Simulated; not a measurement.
# B3W: one candidate structure, part 2 of 3

Aim: relax B3W from this start, Cu3Au (L1_2) type (Pm-3m, No. 221), and see where it ends.

DFT PBE, scalar-relativistic, plane waves, PAW. Earlier steps stand in the parts before.

## 6. Rattled and relaxed without symmetry (candidate A)

Atoms are moved at random (σ = 0.1 Å a coordinate) and the cell is strained at random by about 1.5 %.

input.yaml

```yaml
crystal:
  lattice:
    - [-3.3065032402, 0.0734939166, 0.0274915725]
    - [0.0274915725, 0.0440949166, -3.2675627626]
    - [0.1469878332, -6.4637481652, 0.0881898331]
  atoms:
    - { symbol: B, position: [1.0196546397, 0.5194313513, 0.7490391628] }
    - { symbol: B, position: [1.0365778022, 0.487901953, 0.2481453166] }
    - { symbol: B, position: [0.5218620613, 0.4668357842, 1.0214246322] }
    - { symbol: B, position: [0.4822604304, 0.4809620971, 0.4807407528] }
    - { symbol: B, position: [0.4497269344, 0.9926963536, 0.7503006948] }
    - { symbol: B, position: [0.4728169039, 1.0248597773, 0.2344084053] }
    - { symbol: W, position: [1.0196524412, 0.982824679, 1.0188106442] }
    - { symbol: W, position: [0.9974487868, 1.0444880044, 0.4971303914] }
basis:
  ecutwfc: 420
kpoints:
  mp_grid: { grid: [8, 8, 4] }
hamiltonian:
  xc: pbe
scf:
  occupations: { method: gaussian, width: 0.1 }
output:
  forces: true
  stress: true
  eigenvalues: true
relax:
  adjacent_minimum: "off"
  f_tol: 0.015
  max_steps: 120
  cell: { stress_tol: 0.15 }
```

The run is started by

```bash
$ dft run input.yaml --threads 1 --pin off --max-ram 2560MiB --backend cpu --events-out ev --progress --plain --runs-dir out
```

Log:

```text
Warning: RAYON_NUM_THREADS=1 ignored (pool sized by the plan → 1); use --threads N
Engine: dft, x86_64-unknown-linux-gnu
Pseudopotentials: kind: paw
Pseudopotential: B, paw, valence charge 3, recommended cutoff 420 eV (normal), B.paw
Pseudopotential: W, paw, valence charge 14, recommended cutoff 420 eV (normal), W.paw
Functional definition: PBE
  parameter kappa = 0.804
  parameter beta = 0.06672455060314922
  exchange = pbe_x(kappa = kappa, mu = beta*pi^2/3)
  correlation = pbe_c(beta = beta)
Crystal: 8 atoms, lattice volume = 69.782 Å³
Basis set: ecut = 420 eV, 1377 PW (Γ), exchange–correlation on 48×48×90 points (8 copies of the dense FFT grid, shifted against one another)
Bands: 31, of which v1, the nominal top of the filled ones, is band 23 counted from 1 (22 counted from 0)
Symmetry: 1 space group operations
Space group: P1 (ITA 1), of the structure as read, at distance tolerance 4.1e-5 Å
k-points: 132 of 256 (time reversal used)
Non-local potential: B, projectors of the file, l = 0: 2, l = 1: 2, l = 2: 1
Non-local potential: W, projectors of the file, l = 0: 3, l = 1: 2, l = 2: 2, l = 3: 1
PAW form: soft (Blöchl's): semilocal exchange-correlation on the pseudo side does not see the compensation charge
PAW one-centre angular grid: B, 110 points (default); XC on 64 Gauss nodes
PAW one-centre angular grid: W, 590 points (default); XC on 64 Gauss nodes
Initial density: superposition of atomic densities (neutral atoms: chi_scale 0, normalization atom), corrected by the library's trained network
Initial wavefunctions: pseudopotential atomic-orbital guess
Functional: x = pbe(κ = 0.804, μ = 0.2195149727645171), c = pbe(β = 0.06672455060314922)
SCF iter   1: F=—  HF=-21698.117922 eV  |F-HF|=—  |Δ(HF+E_count)|=         —  Δρ=8.47e-3  dr2=5.72e-2  ethr=1.77e-3  ⟨swp⟩=5.7  Hψ=18233  notcnv=0  defer=1
preconditioner: auto → Kerker (q_TF=auto, 2.545 Å⁻¹)  [metal: Δε(μ)=0.006 eV  Ē_g=8.584 eV  σ=0.100 eV  W_gap=0.03  n_scr=16 (ndim 8)  ℏωp=24.3 eV  f_vac=0.000  D(μ)=3.51/eV (n_scr^D=38)]
SCF iter   2: F=—  HF=-21698.110942 eV  |F-HF|=—  |Δ(HF+E_count)|=   6.98e-3  Δρ=4.92e-3  dr2=2.06e-2  ethr=1.24e-4  ⟨swp⟩=1.0  Hψ=5148  notcnv=0  defer=1
SCF iter   3: F=—  HF=-21698.106828 eV  |F-HF|=—  |Δ(HF+E_count)|=   4.11e-3  Δρ=4.88e-4  dr2=1.65e-4  ethr=4.49e-5  ⟨swp⟩=2.1  Hψ=5376  notcnv=0  defer=1
SCF iter   4: F=—  HF=-21698.106784 eV  |F-HF|=—  |Δ(HF+E_count)|=   4.38e-5  Δρ=9.66e-5  dr2=8.56e-6  ethr=3.58e-7  ⟨swp⟩=2.0  Hψ=5873  notcnv=0  defer=1
SCF iter   5: F=—  HF=-21698.106784 eV  |F-HF|=—  |Δ(HF+E_count)|=   3.65e-7  Δρ=2.66e-5  dr2=3.95e-7  ethr=1.86e-8  ⟨swp⟩=2.1  Hψ=5678  notcnv=0  defer=1
SCF iter   6: F=-21698.106784 eV  HF=-21698.106784 eV  |F-HF|=5.60e-10  |Δ(HF+E_count)|=   1.69e-8  Δρ=4.42e-6  dr2=1.14e-8  ethr=2.17e-10  ⟨swp⟩=9.5  Hψ=17891  notcnv=0
SCF 1 converged in 6 iterations: F = -21698.106784 eV  dr2 = 1.14e-8
relax step   1: F+E_penalty+E_count = -21698.10678415 eV  Δ(F+E_penalty+E_count) = +0.000e0 eV  max|allowed force component| = 2.836e0 eV/Å  Δτ_max = 0.0000 Å  P = +7.294 GPa  Ω = 69.782 Å³  (6 SCF iters, dr2 threshold 1.00e-7 eV, accepted)
Crystal: 8 atoms, lattice volume = 70.335 Å³
Basis set: ecut = 420 eV, 1385 PW (Γ), exchange–correlation on 48×48×90 points (8 copies of the dense FFT grid, shifted against one another)
Initial density: handed on by an earlier stage of this run
Initial wavefunctions: those handed on with the density
iter 1 solved again at ethr=6.99e-4 eV; its pass at ethr=3.10e-3 eV (dr2=3.21e-1 eV) is discarded
SCF iter   1: F=—  HF=-21699.094048 eV  |F-HF|=—  |Δ(HF+E_count)|=         —  Δρ=1.81e-2  dr2=3.22e-1  ethr=6.99e-4  ⟨swp⟩=1.0  Hψ=23030  notcnv=0
preconditioner: auto → Kerker (q_TF=auto, 2.542 Å⁻¹)  [metal: Δε(μ)=0.008 eV  Ē_g=8.542 eV  σ=0.100 eV  W_gap=0.04  n_scr=16 (ndim 8)  ℏωp=24.3 eV  f_vac=0.000  D(μ)=3.13/eV (n_scr^D=28)]
SCF iter   2: F=—  HF=-21699.041423 eV  |F-HF|=—  |Δ(HF+E_count)|=   5.26e-2  Δρ=1.01e-2  dr2=1.02e-1  ethr=6.99e-4  ⟨swp⟩=1.0  Hψ=4092  notcnv=0
SCF iter   3: F=—  HF=-21699.015998 eV  |F-HF|=—  |Δ(HF+E_count)|=   2.54e-2  Δρ=8.64e-4  dr2=5.18e-4  ethr=2.22e-4  ⟨swp⟩=2.5  Hψ=5765  notcnv=0
SCF iter   4: F=—  HF=-21699.015931 eV  |F-HF|=—  |Δ(HF+E_count)|=   6.70e-5  Δρ=1.73e-4  dr2=1.75e-5  ethr=1.13e-6  ⟨swp⟩=2.3  Hψ=6255  notcnv=0
iter 5 did not close the SCF: its close was put off for the readings that it lacked (scf_convergence_deferred on its scf_iter line)
SCF iter   5: F=-21699.015930 eV  HF=-21699.015930 eV  |F-HF|=1.98e-7  |Δ(HF+E_count)|=   1.01e-6  Δρ=2.68e-5  dr2=5.84e-7  ethr=3.81e-8  ⟨swp⟩=2.1  Hψ=6276  notcnv=0
SCF iter   6: F=-21699.015930 eV  HF=-21699.015930 eV  |F-HF|=5.78e-9  |Δ(HF+E_count)|=   4.14e-8  Δρ=5.87e-6  dr2=2.63e-8  ethr=1.27e-9  ⟨swp⟩=3.7  Hψ=17256  notcnv=0
SCF 2 converged in 6 iterations: F = -21699.015930 eV  dr2 = 2.63e-8
relax step   2: F+E_penalty+E_count = -21699.01592980 eV  Δ(F+E_penalty+E_count) = -9.091e-1 eV  max|allowed force component| = 1.965e0 eV/Å  Δτ_max = 0.0796 Å  P = -0.057 GPa  Ω = 70.335 Å³  energy of the carried Pulay correction = -7.803e-4 eV  (6 SCF iters, dr2 threshold 8.00e-7 eV, accepted)
Crystal: 8 atoms, lattice volume = 70.237 Å³
Basis set: ecut = 420 eV, 1383 PW (Γ), exchange–correlation on 48×48×90 points (8 copies of the dense FFT grid, shifted against one another)
iter 1 solved again at ethr=1.75e-3 eV; its pass at ethr=3.10e-3 eV (dr2=8.06e-1 eV) is discarded
SCF iter   1: F=—  HF=-21700.863314 eV  |F-HF|=—  |Δ(HF+E_count)|=         —  Δρ=2.93e-2  dr2=8.07e-1  ethr=1.75e-3  ⟨swp⟩=1.0  Hψ=25393  notcnv=0
preconditioner: auto → Kerker (q_TF=auto, 2.542 Å⁻¹)  [metal: Δε(μ)=0.013 eV  Ē_g=8.650 eV  σ=0.100 eV  W_gap=0.07  n_scr=16 (ndim 8)  ℏωp=24.3 eV  f_vac=0.000  D(μ)=2.33/eV (n_scr^D=16)]
SCF iter   2: F=—  HF=-21700.731693 eV  |F-HF|=—  |Δ(HF+E_count)|=   1.32e-1  Δρ=1.67e-2  dr2=2.62e-1  ethr=1.75e-3  ⟨swp⟩=1.0  Hψ=4092  notcnv=0
SCF iter   3: F=—  HF=-21700.664672 eV  |F-HF|=—  |Δ(HF+E_count)|=   6.70e-2  Δρ=1.44e-3  dr2=1.61e-3  ethr=5.69e-4  ⟨swp⟩=2.5  Hψ=6688  notcnv=0
SCF iter   4: F=—  HF=-21700.664291 eV  |F-HF|=—  |Δ(HF+E_count)|=   3.80e-4  Δρ=2.95e-4  dr2=5.10e-5  ethr=3.49e-6  ⟨swp⟩=2.1  Hψ=6164  notcnv=0
SCF iter   5: F=—  HF=-21700.664305 eV  |F-HF|=—  |Δ(HF+E_count)|=   1.40e-5  Δρ=4.60e-5  dr2=1.68e-6  ethr=1.11e-7  ⟨swp⟩=2.4  Hψ=6603  notcnv=0
SCF iter   6: F=-21700.664305 eV  HF=-21700.664305 eV  |F-HF|=1.01e-8  |Δ(HF+E_count)|=   1.02e-8  Δρ=9.38e-6  dr2=6.80e-8  ethr=1.74e-9  ⟨swp⟩=6.2  Hψ=17440  notcnv=0
SCF 3 converged in 6 iterations: F = -21700.664305 eV  dr2 = 6.80e-8
relax step   3: F+E_penalty+E_count = -21700.66430541 eV  Δ(F+E_penalty+E_count) = -1.648e0 eV  max|allowed force component| = 2.648e0 eV/Å  Δτ_max = 0.1964 Å  P = -3.265 GPa  Ω = 70.237 Å³  energy of the carried Pulay correction = -6.423e-4 eV  (6 SCF iters, dr2 threshold 8.00e-7 eV, accepted)
[... from here on, the SCF cycles and remarks between the steps are left out ...]
relax step   4: F+E_penalty+E_count = -21701.87554625 eV  Δ(F+E_penalty+E_count) = -1.211e0 eV  max|allowed force component| = 1.971e0 eV/Å  Δτ_max = 0.1952 Å  P = +0.925 GPa  Ω = 69.508 Å³  energy of the carried Pulay correction = +3.895e-4 eV  (6 SCF iters, dr2 threshold 8.00e-7 eV, accepted)
relax step   5: F+E_penalty+E_count = -21703.10018363 eV  Δ(F+E_penalty+E_count) = -1.225e0 eV  max|allowed force component| = 1.955e0 eV/Å  Δτ_max = 0.1066 Å  P = +2.706 GPa  Ω = 68.263 Å³  energy of the carried Pulay correction = +2.177e-3 eV  (6 SCF iters, dr2 threshold 8.00e-7 eV, accepted)
relax step   6: F+E_penalty+E_count = -21704.11586691 eV  Δ(F+E_penalty+E_count) = -1.016e0 eV  max|allowed force component| = 1.266e0 eV/Å  Δτ_max = 0.0980 Å  P = +2.982 GPa  Ω = 67.046 Å³  energy of the carried Pulay correction = +3.955e-3 eV  (6 SCF iters, dr2 threshold 8.00e-7 eV, accepted)
relax step   7: F+E_penalty+E_count = -21704.53284559 eV  Δ(F+E_penalty+E_count) = -4.170e-1 eV  max|allowed force component| = 3.611e-1 eV/Å  Δτ_max = 0.1115 Å  P = -1.220 GPa  Ω = 67.396 Å³  energy of the carried Pulay correction = +3.440e-3 eV  (6 SCF iters, dr2 threshold 8.00e-7 eV, accepted)
relax step   8: F+E_penalty+E_count = -21704.59506088 eV  Δ(F+E_penalty+E_count) = -6.222e-2 eV  max|allowed force component| = 5.190e-2 eV/Å  Δτ_max = 0.1210 Å  P = +0.771 GPa  Ω = 66.762 Å³  energy of the carried Pulay correction = +4.374e-3 eV  (6 SCF iters, dr2 threshold 8.00e-7 eV, accepted)
relax step   9: F+E_penalty+E_count = -21704.59752936 eV  Δ(F+E_penalty+E_count) = -2.468e-3 eV  max|allowed force component| = 2.042e-2 eV/Å  Δτ_max = 0.0232 Å  P = -0.030 GPa  Ω = 66.933 Å³  energy of the carried Pulay correction = +4.122e-3 eV  (6 SCF iters, dr2 threshold 8.00e-7 eV, accepted)
relax step  10: F+E_penalty+E_count = -21704.59763159 eV  Δ(F+E_penalty+E_count) = -1.022e-4 eV  max|allowed force component| = 1.103e-2 eV/Å  Δτ_max = 0.0043 Å  P = +0.002 GPa  Ω = 66.926 Å³  energy of the carried Pulay correction = +4.133e-3 eV  (6 SCF iters, dr2 threshold 2.00e-7 eV, accepted)
relax step  11: F+E_penalty+E_count = -21704.64110978 eV  Δ(F+E_penalty+E_count) = -4.348e-2 eV  max|allowed force component| = 1.197e-2 eV/Å  Δτ_max = 0.0000 Å  P = +0.549 GPa  Ω = 66.926 Å³  stress off target by 1.82e0 GPa  SCF on the basis re-selected at this cell (its energy is not comparable with the rows above)  (6 SCF iters)
relax step  12: F+E_penalty+E_count = -21704.64248065 eV  Δ(F+E_penalty+E_count) = -1.371e-3 eV  max|allowed force component| = 2.503e-3 eV/Å  Δτ_max = 0.0050 Å  P = +0.073 GPa  Ω = 67.027 Å³  energy of the carried Pulay correction = -1.747e-4 eV  (6 SCF iters, dr2 threshold 8.00e-7 eV, accepted)
iter 1 solved again at ethr=9.87e-9 eV; its pass at ethr=3.10e-3 eV (dr2=4.54e-6 eV) is discarded
SCF iter   1: F=—  HF=-21704.642707 eV  |F-HF|=—  |Δ(HF+E_count)|=         —  Δρ=5.52e-5  dr2=5.66e-8  ethr=9.87e-9  ⟨swp⟩=3.8  Hψ=30566  notcnv=0
preconditioner: auto → none  [insulator: Δε(μ)=0.100 eV  Ē_g=9.421 eV  σ=0.100 eV  W_gap=0.52  n_scr=16 (ndim 8)  ℏωp=24.8 eV  f_vac=0.000  D(μ)=1.37/eV (n_scr^D=4)  ε∞_Penn≈8.0]
SCF iter   2: F=—  HF=-21704.642665 eV  |F-HF|=—  |Δ(HF+E_count)|=   4.16e-5  Δρ=2.77e-5  dr2=1.41e-8  ethr=1.23e-10  ⟨swp⟩=2.1  Hψ=5972  notcnv=0
SCF iter   3: F=—  HF=-21704.642666 eV  |F-HF|=—  |Δ(HF+E_count)|=   9.41e-7  Δρ=1.44e-6  dr2=2.40e-9  ethr=3.07e-11  ⟨swp⟩=2.2  Hψ=5767  notcnv=0
iter 4 did not close the SCF: its close was put off for the readings that it lacked (scf_convergence_deferred on its scf_iter line)
SCF iter   4: F=-21704.642666 eV  HF=-21704.642666 eV  |F-HF|=7.28e-12  |Δ(HF+E_count)|=  3.86e-10  Δρ=2.19e-7  dr2=1.95e-11  ethr=5.21e-12  ⟨swp⟩=2.0  Hψ=5853  notcnv=0
iter 5 did not close the SCF: its close was put off for the readings that it lacked (scf_convergence_deferred on its scf_iter line)
SCF iter   5: F=-21704.642666 eV  HF=-21704.642666 eV  |F-HF|=3.64e-12  |Δ(HF+E_count)|=  3.64e-12  Δρ=8.89e-8  dr2=3.17e-12  ethr=1.00e-12  ⟨swp⟩=1.0  Hψ=4092  notcnv=0
iter 6 did not close the SCF: its close was put off for the readings that it lacked (scf_convergence_deferred on its scf_iter line)
SCF iter   6: F=-21704.642666 eV  HF=-21704.642666 eV  |F-HF|=1.46e-11  |Δ(HF+E_count)|=  3.64e-12  Δρ=3.16e-8  dr2=1.16e-12  ethr=1.00e-12  ⟨swp⟩=1.0  Hψ=4092  notcnv=0
iter 7 did not close the SCF: its close was put off for the readings that it lacked (scf_convergence_deferred on its scf_iter line)
SCF iter   7: F=-21704.642666 eV  HF=-21704.642666 eV  |F-HF|=3.64e-12  |Δ(HF+E_count)|=  3.64e-12  Δρ=1.33e-8  dr2=1.01e-13  ethr=1.00e-12  ⟨swp⟩=1.0  Hψ=4092  notcnv=0
SCF iter   8: F=-21704.642666 eV  HF=-21704.642666 eV  |F-HF|=3.64e-12  |Δ(HF+E_count)|=  1.46e-11  Δρ=4.69e-9  dr2=1.45e-14  ethr=1.00e-12  ⟨swp⟩=1.3  Hψ=8976  notcnv=0
SCF 13 converged in 8 iterations: F = -21704.642666 eV  dr2 = 1.45e-14
relax step  13: F+E_penalty+E_count = -21704.64266643 eV  Δ(F+E_penalty+E_count) = -1.858e-4 eV  max|allowed force component| = 2.509e-3 eV/Å  Δτ_max = 0.0000 Å  P = +0.075 GPa  Ω = 67.027 Å³  stress off target by 1.15e-1 GPa  SCF on the basis re-selected at this cell (its energy is not comparable with the rows above)  (8 SCF iters)
basis re-selected at this cell: Δ(F+E_penalty+E_count) = -1.858e-4 eV, ΔP = +0.002 GPa vs the last step (what re-selecting the basis moved, of the pressure what is left beyond the Pulay correction that the steps carried, after the strain that the cell walked since its last selection, with what the two solves' SCF thresholds leave and, on support functions, any second-order correction that the steps lacked; it is no measure of the basis error at this ecutwfc). This SCF's stress stands 1.15e-1 GPa from its target on what of the cell is left free (relax.cell.stress_tol is 1.50e-1 GPa) and its largest allowed force component is 2.51e-3 eV/Å (relax.f_tol is 1.50e-2 eV/Å): within both
SCF converged after 8 iterations
Free energy (F): -21704.642666 eV
Harris-Foulkes:  -21704.642666 eV  (|F-HF|=3.64e-12)
Internal energy: -21704.635806 eV  (E = F + TS)
E sigma→0 (E₀):  -21704.639236 eV
Entropy (-TS):   -0.006861 eV (-0.858 meV/atom)
Fermi energy:    17.834581 eV
--- Per-component energies (eV) ---
  E_band       = -118.595940
  E_kinetic    = 1204.384622
  E_local      = -1618.701499  (includes V_loc(G=0)·N_el)
  E_nonlocal   = 67.151330
  E_hartree    = 604.186384
  E_xc         = -731.410722
  E_vxc        = -712.958537  (∫ρ·V_xc dr)
  E_paw        = -17596.917702  (= ΣΔE_a)
  E_vpaw       = -266.844487  (= ΣTr[D̂ρ^β])
  E_aug_tail   = -0.000135  (compensation charges beyond the density's cutoff)
  E_ewald      = -3633.328083
  E_smearing   = -0.006861  (= −TS)
  E_closure    = 0.000000  (closes the sum)
  Σ components = -21704.642666   (vs F -21704.642666, Δ=0.00e0)
--- Forces (eV/Å), atoms counted from 1 ---
  atom   1  B      0.00098633    -0.00014272    -0.00038308
  atom   2  B      0.00081528     0.00131927     0.00176302
  atom   3  B      0.00073160     0.00178216    -0.00208371
  atom   4  B     -0.00015199     0.00086340    -0.00250905
  atom   5  B      0.00038872    -0.00186371     0.00066869
  atom   6  B     -0.00016494    -0.00192762     0.00092442
  atom   7  W     -0.00140390    -0.00012625    -0.00050406
  atom   8  W     -0.00120100     0.00009548     0.00212377
  max |Σ_I F_I| component: 1.11e-7 eV/Å
--- Stress (GPa, compression-positive) ---
        0.113941       0.001675       0.008902
        0.001675       0.054934      -0.001761
        0.008902      -0.001761       0.054700
  P = ⅓ Tr σ = 0.0745 GPa (0.745 kbar)
--- Band table (eV; the first three rows and the last of 132) ---
  k-point 0: bands = ["-56.2174", "-56.1895", "-20.8467", "-20.6351", "-20.5669", "-20.3061", "-20.3061", "-20.2551", "2.0150", "5.5195", "5.8069", "10.5794", "11.0883", "12.0491", "13.1447", "13.3428", "13.8080", "13.8082", "14.2584", "15.2820", "15.8141", "17.2655", "17.2656", "18.4057", "18.6954", "19.8213", "20.1428", "20.5029", "20.7643", "21.9387", "22.4355"]
  k-point 1: bands = ["-56.2133", "-56.1936", "-20.7702", "-20.6252", "-20.5769", "-20.3880", "-20.2986", "-20.2626", "2.2633", "4.1276", "7.5384", "10.8340", "11.2185", "11.7683", "12.2152", "12.9770", "13.9107", "14.2149", "14.2477", "15.0856", "15.8720", "16.4606", "17.3865", "18.1440", "19.1674", "19.6278", "19.7042", "21.3284", "21.6109", "21.9097", "22.4203"]
  k-point 2: bands = ["-56.2035", "-56.2035", "-20.6020", "-20.6020", "-20.5810", "-20.5810", "-20.2807", "-20.2807", "2.9839", "2.9842", "9.6452", "9.6454", "11.3707", "11.3708", "12.2672", "12.2673", "14.1248", "14.1251", "14.9231", "14.9231", "15.6504", "15.6506", "17.7058", "17.7060", "19.1119", "19.1120", "20.7159", "20.7161", "22.3378", "22.3380", "23.8943"]
  k-point 131: bands = ["-56.1754", "-56.1754", "-20.8078", "-20.8078", "-20.5662", "-20.5662", "-20.5169", "-20.5169", "5.8564", "5.8567", "7.8752", "7.8755", "11.2122", "11.2124", "12.0474", "12.0475", "12.0831", "12.0834", "13.7622", "13.7625", "15.2690", "15.2691", "17.3638", "17.3638", "19.8653", "19.8655", "21.7945", "21.7946", "22.6661", "22.6661", "24.6926"]
--- Relaxed structure (11 steps of the walk, 11 accepted, 2 SCFs on fresh bases) ---
  F+E_penalty+E_count = -21704.64266643 eV   max|allowed force component| = 2.509e-3 eV/Å   (the final SCF, on the basis selected at the relaxed cell)
  cell:  # Å, volume = 67.0266 Å³
    - [-3.934110226344803, -0.012388723430650388, -0.003963206060106]
    - [0.00469178475366059, 1.252242521299074e-5, -2.9186635477569016]
    - [0.0210291885711413, -5.837285070384556, -8.787958778663785e-6]
  atoms:
    - { symbol: B, position: [1.1781197166363562, 0.5001802001786954, 0.7500890119574865] }
    - { symbol: B, position: [1.178108036388095, 0.5003012514697709, 0.25009882006280987] }
    - { symbol: B, position: [0.4552354066195456, 0.4990875093788353, 1.0002227695909054] }
    - { symbol: B, position: [0.45521886600072586, 0.49907199542076613, 0.5002102315703233] }
    - { symbol: B, position: [0.4552282001485754, 1.000410116948707, 0.749625860037279] }
    - { symbol: B, position: [0.45521731985910857, 1.0005677974800982, 0.24962287842899952] }
    - { symbol: W, position: [0.9114378034481624, 1.0001712347039322, 1.0000646315637407] }
    - { symbol: W, position: [0.911434650799431, 1.000209894319196, 0.5000657968884566] }
```

Wall time 2.7 min (1 thread of Intel Xeon 6975P-C (Granite Rapids), shared host); peak memory 0.54 GiB.

Step by step:

```csv
step,E - E(step 1) (eV/cell),largest force component (eV/Å),pressure (GPa),volume (Å³)
1,0.0000,2.8357,7.29,69.78
2,-0.9091,1.9653,-0.06,70.34
3,-2.5575,2.6481,-3.26,70.24
4,-3.7688,1.9707,0.92,69.51
5,-4.9934,1.9548,2.71,68.26
6,-6.0091,1.2662,2.98,67.05
7,-6.4261,0.3611,-1.22,67.40
8,-6.4883,0.0519,0.77,66.76
9,-6.4907,0.0204,-0.03,66.93
10,-6.4908,0.0110,0.00,66.93
11,-6.5343,0.0120,0.55,66.93
12,-6.5357,0.0025,0.07,67.03
13,-6.5359,0.0025,0.07,67.03
```

Step 1 is the start. Steps 11, 13 each repeat the geometry before them on a plane-wave basis chosen anew, so the energy can jump there without any move.

|  | before | after | change |
| --- | --- | --- | --- |
| a (Å) | 3.307 | 3.934 | +18.9 % |
| b (Å) | 3.268 | 2.919 | -10.7 % |
| c (Å) | 6.466 | 5.837 | -9.7 % |
| α (°) | 91.54 | 90.00 | -1.7 % |
| β (°) | 92.57 | 90.03 | -2.7 % |
| γ (°) | 90.94 | 90.03 | -1.0 % |
| volume (Å³/atom) | 8.72 | 8.38 | -3.9 % |
| shortest distance (Å) | 2.001 | 1.821 | -9.0 % |
| space group (0.01 Å) | P1 | P4mm | changed |

Against the unmoved cell on the same mesh the energy changed by -758.3 meV/atom and the volume by -3.5 %; the space group found is P4mm at a tolerance of 0.1 Å. It fell into a lower structure: the start was a saddle or a shallow minimum. That structure is relaxed properly next.

## 7. Quick check of gap, pressure and forces (the lower structure)

input.yaml

```yaml
crystal:
  lattice:
    - [2.9186643969, 0.0, 0.0]
    - [0.0, 2.9186643969, 0.0]
    - [0.0, 0.0, 3.9341317289]
  atoms:
    - { symbol: B, position: [0.5, 0.5, 0.1781138765] }
    - { symbol: B, position: [0.0, 0.5, 0.4552271363] }
    - { symbol: B, position: [0.5, 0.0, 0.4552271363] }
    - { symbol: W, position: [0.0, 0.0, 0.9114362271] }
basis:
  ecutwfc: 420
kpoints:
  mp_grid: { grid: [6, 6, 4] }
hamiltonian:
  xc: pbe
scf:
  occupations: { method: gaussian, width: 0.1 }
  lower_state_search: "off"
output:
  forces: true
  stress: true
  eigenvalues: true
```

The run is started by

```bash
$ dft run input.yaml --threads 1 --pin off --max-ram 2560MiB --backend cpu --events-out ev --progress --plain --runs-dir out
```

Log (excerpt; [...] marks lines left out):

```text
[...]
SCF converged after 6 iterations
Free energy (F): -10852.302998 eV
[...]
E sigma→0 (E₀):  -10852.298611 eV
Entropy (-TS):   -0.008774 eV (-2.193 meV/atom)
Fermi energy:    17.916174 eV
[...]
--- Forces (eV/Å), atoms counted from 1 ---
  atom   1  B      0.00000000    -0.00000000     0.13013059
  atom   2  B      0.00000000     0.00000000    -0.02028592
  atom   3  B      0.00000000     0.00000000    -0.02028592
[...]
--- Stress (GPa, compression-positive) ---
       -0.873316       0.000000       0.000000
        0.000000      -0.873316       0.000000
        0.000000       0.000000       3.585942
  P = ⅓ Tr σ = 0.6131 GPa (6.131 kbar)
--- Band table (eV; the first three rows and the last of 30) ---
  k-point 0: bands = ["-56.2484", "-20.6463", "-20.3424", "-20.3424", "2.0266", "10.5594", "12.0505", "13.1253", "13.8195", "13.8195", "17.2576", "17.2576", "18.7002", "20.1067", "20.7815", "24.1005"]
[...]
```

Run time: 0.85 s. Hardware: 1 thread of Intel Xeon 6975P-C (Granite Rapids), shared host; peak memory 0.34 GiB.

Read-out: pressure 0.6 GPa, largest force 0.13 eV/Å, gap on this mesh none (metal). The gap decides the next run's mesh: 16×16×12 points.

(Part 2 of 3 ends here.)
